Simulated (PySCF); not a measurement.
# C₄H₄N₄V (+2): ligand-field states

Wanted: ligand-field states for C₄H₄N₄V (+2).

Computed with PySCF 2.14.0 and routines of our own; the level stands in each step. Atoms count from 0.

### Step 1. The starting structure

13 atoms, charge 2, states of the metal's open shell are computed; geometry from: model geometry, bond lengths from ionic radii.

### Step 2. Ligand-field states: state-averaged CASSCF

The job: settings as JSON, then the geometry in Å.

```
{"job": {"kind": "lf", "basis": {"metal": "x2c-TZVPall", "ligand": "x2c-SVPall"}, "nevpt": true}, "charge": 2, "metal": "V", "open_shell": "d3"}
V      0.000000     0.000000     0.000000
N      1.206662     1.206662     1.206662
C      1.870615     1.870615     1.870615
H      2.494153     2.494153     2.494154
N     -1.206662    -1.206662     1.206662
C     -1.870615    -1.870615     1.870615
H     -2.494153    -2.494153     2.494154
N     -1.206662     1.206662    -1.206662
C     -1.870615     1.870615    -1.870615
H     -2.494153     2.494153    -2.494154
N      1.206662    -1.206662    -1.206662
C      1.870615    -1.870615    -1.870615
H      2.494153    -2.494153    -2.494154
```

Method: state-averaged CASSCF of the metal d shell, SC-NEVPT2 on the averaged canonical orbitals, state-interaction spin-orbit coupling.

Launch:

```
OMP_NUM_THREADS=1 python lf_run.py task.json out
```

The driver reads the jobs from task.json and runs them one after another.

The program printed:

```text
basis functions 180, electrons 77, active (3e, 5o)
stage 1: DIIS on the effective Fock matrix, level shift 0.30
cycle   1  E = -1316.2411233637  dE = -1.316e+03  max|g| = 2.050e+00
cycle   2  E = -1317.3976490508  dE = -1.157e+00  max|g| = 1.290e+00
cycle   3  E = -1316.7743235439  dE =  6.233e-01  max|g| = 1.799e+00
cycle   4  E = -1318.8975151711  dE = -2.123e+00  max|g| = 3.462e-01
cycle   5  E = -1319.0704170494  dE = -1.729e-01  max|g| = 6.026e-02
cycle   6  E = -1319.0818509217  dE = -1.143e-02  max|g| = 2.091e-02
cycle   7  E = -1319.0844994209  dE = -2.648e-03  max|g| = 1.702e-02
cycle   8  E = -1319.0852964953  dE = -7.971e-04  max|g| = 4.570e-03
cycle   9  E = -1319.0854066947  dE = -1.102e-04  max|g| = 2.089e-03
cycle  10  E = -1319.0854305785  dE = -2.388e-05  max|g| = 1.311e-03
cycle  11  E = -1319.0854360983  dE = -5.520e-06  max|g| = 5.849e-04
cycle  12  E = -1319.0854371583  dE = -1.060e-06  max|g| = 3.700e-04
cycle  13  E = -1319.0854372480  dE = -8.974e-08  max|g| = 3.532e-04
cycle  14  E = -1319.0854374104  dE = -1.624e-07  max|g| = 2.151e-04
cycle  15  E = -1319.0854374682  dE = -5.779e-08  max|g| = 1.172e-04
cycle  16  E = -1319.0854374835  dE = -1.532e-08  max|g| = 7.141e-05
cycle  17  E = -1319.0854374886  dE = -5.099e-09  max|g| = 4.473e-05
cycle  18  E = -1319.0854374905  dE = -1.894e-09  max|g| = 3.028e-05
cycle  19  E = -1319.0854374913  dE = -7.888e-10  max|g| = 1.996e-05
cycle  20  E = -1319.0854374916  dE = -3.204e-10  max|g| = 1.411e-05
cycle  21  E = -1319.0854374918  dE = -1.423e-10  max|g| = 8.448e-06
converged average energy = -1319.0854374918

 mult deg   label        CASSCF/cm-1   NEVPT2/cm-1
   4   3   4T1                 0.0           0.0
   4   3   4T2              4722.9        5184.7
   2   2   2E               9967.3        7607.7
   4   1   4A2             10032.9       10965.0
   2   3   2T1             14126.4       12559.9
   2   3   2T2             14533.8       12697.2
   4   3   4T1             16518.4       14427.3
   2   1   2A1             17217.3       16057.3
   2   3   2T1             18506.9       16146.2
   2   3   2T2             20644.4       18953.1
   2   3   2T1             21588.2       20211.9
   2   2   2E              22207.8       20361.6
   2   3   2T2             25418.1       22846.2
   2   3   2T1             24974.5       23734.5
   2   2   2E              26284.8       24415.6
   2   3   2T2             33445.9       28775.1
   2   1   2A2             33956.4       29612.5
   2   3   2T1             34020.5       29938.9
   2   2   2E              51885.0       43570.6
   2   3   2T2             51855.1       43825.4

spin-orbit levels / cm-1
      0.00  x4  4T1 1.00
     12.01  x2  4T1 1.00
    187.62  x4  4T1 1.00
    298.40  x2  4T1 1.00
   5247.81  x2  4T2 1.00
   5273.79  x4  4T2 1.00
   5341.72  x2  4T2 1.00
   5347.22  x4  4T2 1.00
   7728.93  x4  2E 1.00
  11086.69  x4  4A2 1.00
  12605.20  x2  2T1 1.00
  12677.25  x4  2T1 0.83 2T2 0.17
  12728.18  x2  2T2 1.00
  12917.23  x4  2T2 0.83 2T1 0.17
  14413.24  x2  4T1 0.99
  14463.98  x4  4T1 0.98
  14620.75  x2  4T1 1.00
  14621.69  x4  4T1 1.00
  16071.07  x2  2A1 0.55 2T1 0.45
  16309.31  x2  2T1 0.54 2A1 0.45
```

Wall time 28 s (1 thread of Arm Neoverse N1, shared host); peak memory 0.44 GiB.

Key values:

| quantity | value |
| --- | --- |
| spin-orbit constant ζ | 157 cm⁻¹ |

Powder susceptibility:

| T (K) | χT (cm³ K/mol) | μ(eff) |
| --- | --- | --- |
| 2 | 0.384 | 1.75 |
| 5 | 0.458 | 1.91 |
| 10 | 0.535 | 2.07 |
| 20 | 0.620 | 2.23 |
| 30 | 0.685 | 2.34 |
| 50 | 0.807 | 2.54 |
| 75 | 0.954 | 2.76 |
| 100 | 1.093 | 2.96 |
| 150 | 1.325 | 3.25 |
| 200 | 1.497 | 3.46 |
| 250 | 1.625 | 3.60 |
| 300 | 1.722 | 3.71 |

### Step 3. Ligand-field states: state-averaged CASSCF (angle to the S4 axis at 45°)

The job: settings as JSON, then the geometry in Å.

```
{"job": {"kind": "lf", "basis": {"metal": "x2c-TZVPall", "ligand": "x2c-SVPall"}, "nevpt": true, "reuse": true}, "charge": 2, "metal": "V", "open_shell": "d3"}
V      0.000000     0.000000     0.000000
N      1.045000     1.045000     1.477853
C      1.620000     1.620000     2.291026
H      2.160000     2.160000     3.054701
N     -1.045000    -1.045000     1.477853
C     -1.620000    -1.620000     2.291026
H     -2.160000    -2.160000     3.054701
N     -1.045000     1.045000    -1.477853
C     -1.620000     1.620000    -2.291026
H     -2.160000     2.160000    -3.054701
N      1.045000    -1.045000    -1.477853
C      1.620000    -1.620000    -2.291026
H      2.160000    -2.160000    -3.054701
```

Method: state-averaged CASSCF of the metal d shell, SC-NEVPT2 on the averaged canonical orbitals, state-interaction spin-orbit coupling.

The program printed:

```text
basis functions 180, electrons 77, active (3e, 5o)
start from the orbitals of the previous structure
stage 1: DIIS on the effective Fock matrix, level shift 0.30
cycle   1  E = -1310.5294471946  dE = -1.311e+03  max|g| = 2.492e+00
cycle   2  E = -1318.1829245411  dE = -7.653e+00  max|g| = 9.432e-01
cycle   3  E = -1318.9469624018  dE = -7.640e-01  max|g| = 3.446e-01
cycle   4  E = -1319.0524264253  dE = -1.055e-01  max|g| = 1.011e-01
cycle   5  E = -1319.0739367527  dE = -2.151e-02  max|g| = 4.083e-02
cycle   6  E = -1319.0777765224  dE = -3.840e-03  max|g| = 2.325e-02
cycle   7  E = -1319.0792227147  dE = -1.446e-03  max|g| = 1.380e-02
cycle   8  E = -1319.0795978871  dE = -3.752e-04  max|g| = 7.704e-03
cycle   9  E = -1319.0797064629  dE = -1.086e-04  max|g| = 3.984e-03
cycle  10  E = -1319.0797412916  dE = -3.483e-05  max|g| = 1.949e-03
cycle  11  E = -1319.0797523313  dE = -1.104e-05  max|g| = 1.170e-03
cycle  12  E = -1319.0797565338  dE = -4.203e-06  max|g| = 7.038e-04
cycle  13  E = -1319.0797583191  dE = -1.785e-06  max|g| = 4.321e-04
cycle  14  E = -1319.0797589616  dE = -6.425e-07  max|g| = 2.595e-04
cycle  15  E = -1319.0797592054  dE = -2.438e-07  max|g| = 1.687e-04
cycle  16  E = -1319.0797592750  dE = -6.956e-08  max|g| = 9.419e-05
cycle  17  E = -1319.0797592969  dE = -2.187e-08  max|g| = 3.835e-05
cycle  18  E = -1319.0797593004  dE = -3.512e-09  max|g| = 2.722e-05
cycle  19  E = -1319.0797593015  dE = -1.103e-09  max|g| = 1.554e-05
cycle  20  E = -1319.0797593017  dE = -2.592e-10  max|g| = 1.060e-05
cycle  21  E = -1319.0797593018  dE = -6.071e-11  max|g| = 4.597e-06
converged average energy = -1319.0797593018

 mult deg   label        CASSCF/cm-1   NEVPT2/cm-1
   4   1   4A2                 0.0           0.0
   4   2   4E               3668.5        4011.9
   4   2   4E               5835.8        6389.4
   2   1   2B1             12768.7       10442.8
   2   1   2A1             12469.0       10505.4
   4   1   4B2              9575.9       10630.4
   2   1   2A2             14077.3       12560.9
   2   1   2B2             15007.2       12918.3
   4   1   4B1             12188.9       13446.1
   4   2   4E              17412.1       15598.6
   2   1   2A1             17535.7       15864.7
   2   2   2E              17642.4       16314.8
   2   2   2E              17852.5       16581.9
   2   1   2A2             19360.2       16705.7
   2   2   2E              21137.0       19620.6
   4   1   4A2             22318.3       20422.8
   2   2   2E              22669.8       21009.5
   2   2   2E              22818.1       21573.5
   2   2   2E              24439.5       22629.1
   2   1   2B2             24142.0       22821.6
   2   1   2A1             24854.1       23647.2
   2   1   2B1             25251.2       23889.8
   2   1   2A2             26022.0       25290.2
   2   1   2B2             28332.9       25966.5
   2   2   2E              28612.9       26600.3
   2   1   2B1             28744.3       26826.1
   2   1   2A1             28538.9       27103.3
   2   1   2A2             28564.6       27628.6
   2   2   2E              35106.4       30957.7
   2   1   2B2             36542.9       32317.9
   2   1   2B1             36442.7       32417.3
   2   2   2E              37553.0       33539.0
   2   1   2A2             37838.2       34068.3
   2   1   2B1             52948.4       45205.7
   2   1   2B2             53658.9       46210.6
   2   2   2E              55128.5       47384.8
   2   1   2A1             56847.1       48749.9

spin-orbit levels / cm-1
      0.00  x2  4A2 1.00
      9.61  x2  4A2 1.00
   3929.01  x2  4E 0.99
   3995.95  x2  4E 1.00
   4050.87  x2  4E 1.00
   4096.07  x2  4E 0.99
   6338.66  x2  4E 0.99
   6378.51  x2  4E 1.00
   6424.96  x2  4E 1.00
   6480.69  x2  4E 1.00
  10447.20  x2  2B1 0.96 4B2 0.04
  10518.54  x2  2A1 1.00
  10632.80  x2  4B2 0.99
  10654.00  x2  4B2 0.96 2B1 0.03
  12572.18  x2  2A2 1.00
  12935.34  x2  2B2 0.99
  13464.38  x2  4B1 0.99
  13467.60  x2  4B1 0.99
  15492.67  x2  4E 0.95 2A2 0.04
  15570.95  x2  4E 0.99
  15629.69  x2  4E 1.00
  15690.15  x2  4E 1.00
  15864.72  x2  2A1 0.96
  16280.06  x2  2E 0.98
  16380.24  x2  2E 0.91 2E 0.08
  16560.32  x2  2E 0.89 2E 0.08
  16648.55  x2  2E 0.98
  16785.06  x2  2A2 0.92 4E 0.03
  19536.22  x2  2E 0.99
  19713.68  x2  2E 0.96 4A2 0.03
```

It took 23 s on 1 thread of Arm Neoverse N1, shared host; peak memory 0.45 GiB.

In short:

| quantity | value |
| --- | --- |
| spin-orbit constant ζ | 158 cm⁻¹ |

Powder susceptibility:

| T (K) | χT (cm³ K/mol) | μ(eff) |
| --- | --- | --- |
| 2 | 1.221 | 3.12 |
| 20 | 1.715 | 3.70 |
| 100 | 1.777 | 3.77 |
| 300 | 1.841 | 3.84 |

### Step 4. Ligand-field states: state-averaged CASSCF (angle to the S4 axis at 50°)

The job: settings as JSON, then the geometry in Å.

```
{"job": {"kind": "lf", "basis": {"metal": "x2c-TZVPall", "ligand": "x2c-SVPall"}, "nevpt": true, "reuse": true}, "charge": 2, "metal": "V", "open_shell": "d3"}
V      0.000000     0.000000     0.000000
N      1.132101     1.132101     1.343426
C      1.755028     1.755028     2.082632
H      2.340037     2.340037     2.776842
N     -1.132101    -1.132101     1.343426
C     -1.755028    -1.755028     2.082632
H     -2.340037    -2.340037     2.776842
N     -1.132101     1.132101    -1.343426
C     -1.755028     1.755028    -2.082632
H     -2.340037     2.340037    -2.776842
N      1.132101    -1.132101    -1.343426
C      1.755028    -1.755028    -2.082632
H      2.340037    -2.340037    -2.776842
```

Level: state-averaged CASSCF of the metal d shell, SC-NEVPT2 on the averaged canonical orbitals, state-interaction spin-orbit coupling.

The program printed:

```text
basis functions 180, electrons 77, active (3e, 5o)
start from the orbitals of the previous structure
stage 1: DIIS on the effective Fock matrix, level shift 0.30
cycle   1  E = -1315.4481353890  dE = -1.315e+03  max|g| = 1.883e+00
cycle   2  E = -1318.7135857906  dE = -3.265e+00  max|g| = 6.480e-01
cycle   3  E = -1319.0316152195  dE = -3.180e-01  max|g| = 2.373e-01
cycle   4  E = -1319.0750676307  dE = -4.345e-02  max|g| = 7.291e-02
cycle   5  E = -1319.0826346408  dE = -7.567e-03  max|g| = 3.202e-02
cycle   6  E = -1319.0838418916  dE = -1.207e-03  max|g| = 1.572e-02
cycle   7  E = -1319.0841994451  dE = -3.576e-04  max|g| = 6.548e-03
cycle   8  E = -1319.0842908862  dE = -9.144e-05  max|g| = 3.690e-03
cycle   9  E = -1319.0843137588  dE = -2.287e-05  max|g| = 1.954e-03
cycle  10  E = -1319.0843194787  dE = -5.720e-06  max|g| = 1.003e-03
cycle  11  E = -1319.0843208120  dE = -1.333e-06  max|g| = 6.271e-04
cycle  12  E = -1319.0843212203  dE = -4.083e-07  max|g| = 3.149e-04
cycle  13  E = -1319.0843213154  dE = -9.513e-08  max|g| = 1.901e-04
cycle  14  E = -1319.0843213426  dE = -2.714e-08  max|g| = 1.242e-04
cycle  15  E = -1319.0843213530  dE = -1.044e-08  max|g| = 7.335e-05
cycle  16  E = -1319.0843213571  dE = -4.128e-09  max|g| = 3.955e-05
cycle  17  E = -1319.0843213586  dE = -1.483e-09  max|g| = 2.584e-05
cycle  18  E = -1319.0843213592  dE = -5.434e-10  max|g| = 1.493e-05
cycle  19  E = -1319.0843213593  dE = -1.621e-10  max|g| = 7.493e-06
converged average energy = -1319.0843213593

 mult deg   label        CASSCF/cm-1   NEVPT2/cm-1
   4   1   4A2                 0.0           0.0
   4   2   4E               2002.9        2179.0
   4   2   4E               5340.1        5850.5
   4   1   4B2              7446.3        8195.9
   2   1   2B1             11413.7        9093.7
   2   1   2A1             11290.5        9123.3
   4   1   4B1             11308.9       12384.1
   2   1   2A2             14071.4       12532.6
   2   1   2B2             14791.1       12821.4
   2   2   2E              16310.7       14735.3
   2   2   2E              16164.5       14756.8
   4   2   4E              17034.3       15074.0
   2   1   2A2             19012.7       16484.0
   2   1   2A1             17828.0       16506.0
   4   1   4A2             19589.4       17615.8
   2   2   2E              20121.3       18097.9
   2   2   2E              21663.8       19991.5
   2   2   2E              22264.4       20941.1
   2   1   2B2             22690.8       21259.2
   2   1   2A1             23252.8       21612.2
   2   1   2B1             24221.5       22708.1
   2   1   2A2             24156.4       23079.6
   2   2   2E              24859.6       23142.4
   2   1   2B2             27169.8       24664.9
   2   2   2E              27314.5       25307.7
   2   1   2B1             27636.2       25695.1
   2   1   2A2             26895.9       25860.3
   2   1   2A1             27586.8       25963.0
   2   2   2E              34485.6       30159.5
   2   1   2B2             34970.8       30479.4
   2   1   2B1             35277.6       31068.8
   2   2   2E              35624.1       31487.7
   2   1   2A2             36006.9       32071.8
   2   1   2B1             52288.6       44214.2
   2   1   2B2             52819.2       45082.9
   2   2   2E              53544.9       45618.6
   2   1   2A1             54506.3       46291.1

spin-orbit levels / cm-1
      0.00  x2  4A2 0.99
     12.26  x2  4A2 1.00
   2082.74  x2  4E 1.00
   2162.07  x2  4E 1.00
   2231.91  x2  4E 1.00
   2294.45  x2  4E 1.00
   5824.48  x2  4E 1.00
   5851.56  x2  4E 1.00
   5881.72  x2  4E 1.00
   5919.22  x2  4E 1.00
   8206.82  x2  4B2 1.00
   8216.84  x2  4B2 1.00
   9112.76  x2  2B1 1.00
   9141.45  x2  2A1 1.00
  12398.36  x2  4B1 0.98
  12404.28  x2  4B1 0.99
  12546.37  x2  2A2 1.00
  12850.89  x2  2B2 0.98
  14689.19  x2  2E 0.87 2E 0.13
  14706.57  x2  2E 0.84 2E 0.16
  14840.29  x2  2E 0.87 2E 0.12
  14841.07  x2  2E 0.82 2E 0.16
  14987.44  x2  4E 0.97
  15053.20  x2  4E 0.98
  15107.23  x2  4E 0.99
  15167.73  x2  4E 1.00
  16420.57  x2  2A1 0.52 2A2 0.46
  16637.79  x2  2A2 0.51 2A1 0.47
  17581.95  x2  4A2 0.92 2E 0.07
  17616.24  x2  4A2 0.95 2E 0.04
```

Wall time 21 s (1 thread of Arm Neoverse N1, shared host); peak memory 0.45 GiB.

In short:

| quantity | value |
| --- | --- |
| spin-orbit constant ζ | 157 cm⁻¹ |

Powder susceptibility:

| T (K) | χT (cm³ K/mol) | μ(eff) |
| --- | --- | --- |
| 2 | 1.134 | 3.01 |
| 20 | 1.643 | 3.62 |
| 100 | 1.736 | 3.73 |
| 300 | 1.826 | 3.82 |

(Continued in part 2 of 3.)
